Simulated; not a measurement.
# C2H5BSTe: the cost of one run

Computed with the Python package of the program. Level of theory: PBE0/def2-SVP.

## 1. The system

Bond lengths: Te1–C2 2.094 Å, C2–B3 1.587 Å, B3–C4 1.578 Å, B3–S5 1.981 Å, C4–S5 1.755 Å, Te1–H6 1.772 Å, C2–H7 1.128 Å, C2–H8 1.108 Å, C4–H9 1.190 Å, C4–H10 1.048 Å. Angles (14 of 17 angles, heavy atoms first): Te1–C2–B3 109.9°, C2–B3–C4 144.5°, C2–B3–S5 148.5°, C4–B3–S5 57.8°, B3–C4–S5 72.7°, B3–S5–C4 49.5°, Te1–C2–H7 110.1°, Te1–C2–H8 111.2°, B3–C2–H7 109.5°, B3–C2–H8 107.8°, C2–Te1–H6 91.4°, B3–C4–H9 109.6°, B3–C4–H10 119.0°, S5–C4–H9 111.9°.

Input file c2h5bste.xyz:

```xyz
10

Te   -1.92050   -1.45130    0.53370
C     0.13980   -1.40440    0.16120
B     0.53000   -0.03890   -0.54690
C     0.59010    1.52850   -0.37100
S     0.28300    1.20470   -2.06880
H    -1.80700   -0.03350    1.59120
H     0.71040   -1.50400    1.12920
H     0.44430   -2.23250   -0.50970
H    -0.38850    1.90450    0.19310
H     1.50160    1.97550   -0.10890
```

## 2. The script

File run_bde.py:

```python
"""Cost of removing each kind of hydrogen from C2H5BSTe, fragments frozen."""

import dft as az


def single_point(molecule, charge=0, unpaired=0):
    calc = (
        molecule.calculation()
        .basis(gaussian="def2-SVP")
        .functional("pbe0")
    )
    if charge:
        calc = calc.charge(charge)
    if unpaired:
        calc = calc.spin("collinear", total=unpaired)
    report = calc.run(threads=1, backend="cpu").report
    if report["published_state_doubts"]:
        print("  doubts:", report["published_state_doubts"])
    return report["free_energy_ev"]

def without(molecule, index):
    rest = az.Crystal.molecule()
    for i, site in enumerate(molecule.cartesian_sites):
        if i != index:
            rest = rest.atom(site.symbol, site.position_ang)
    return rest


def main() -> None:
    molecule = az.Crystal.molecule_from_extxyz("c2h5bste.xyz")

    whole = single_point(molecule, 0)
    hydrogen = single_point(az.Crystal.molecule().atom("H", (0, 0, 0)), 0, 1)
    print(f"E(molecule) = {whole:.5f} eV, E(H) = {hydrogen:.5f} eV")
    for index in [5, 7, 9]:
        radical = single_point(without(molecule, index), 0, 1)
        print(f"H{index}: homolysis {(radical + hydrogen - whole):.3f} eV")


if __name__ == "__main__":
    main()
```

## 3. What the engine is handed

The engine receives this input (first run):

```yaml
crystal:
  periodic: [false, false, false]
  atoms:
    - { symbol: Te, position_ang: [-1.9205, -1.4513, 0.5337] }
    - { symbol: C, position_ang: [0.1398, -1.4044, 0.1612] }
    - { symbol: B, position_ang: [0.53, -0.0389, -0.5469] }
    - { symbol: C, position_ang: [0.5901, 1.5285, -0.371] }
    - { symbol: S, position_ang: [0.283, 1.2047, -2.0688] }
    - { symbol: H, position_ang: [-1.807, -0.0335, 1.5912] }
    - { symbol: H, position_ang: [0.7104, -1.504, 1.1292] }
    - { symbol: H, position_ang: [0.4443, -2.2325, -0.5097] }
    - { symbol: H, position_ang: [-0.3885, 1.9045, 0.1931] }
    - { symbol: H, position_ang: [1.5016, 1.9755, -0.1089] }
basis:
  gaussian:
    orbitals: def2-SVP
hamiltonian:
  xc: pbe0
```

## 4. Running it

Launch:

```console
$ python run_bde.py
```

**Question.** How long does this script take on 1 thread of Arm Neoverse V2, shared host, and how much memory does it need?

About 40 s, with a peak of 0.43 GiB.
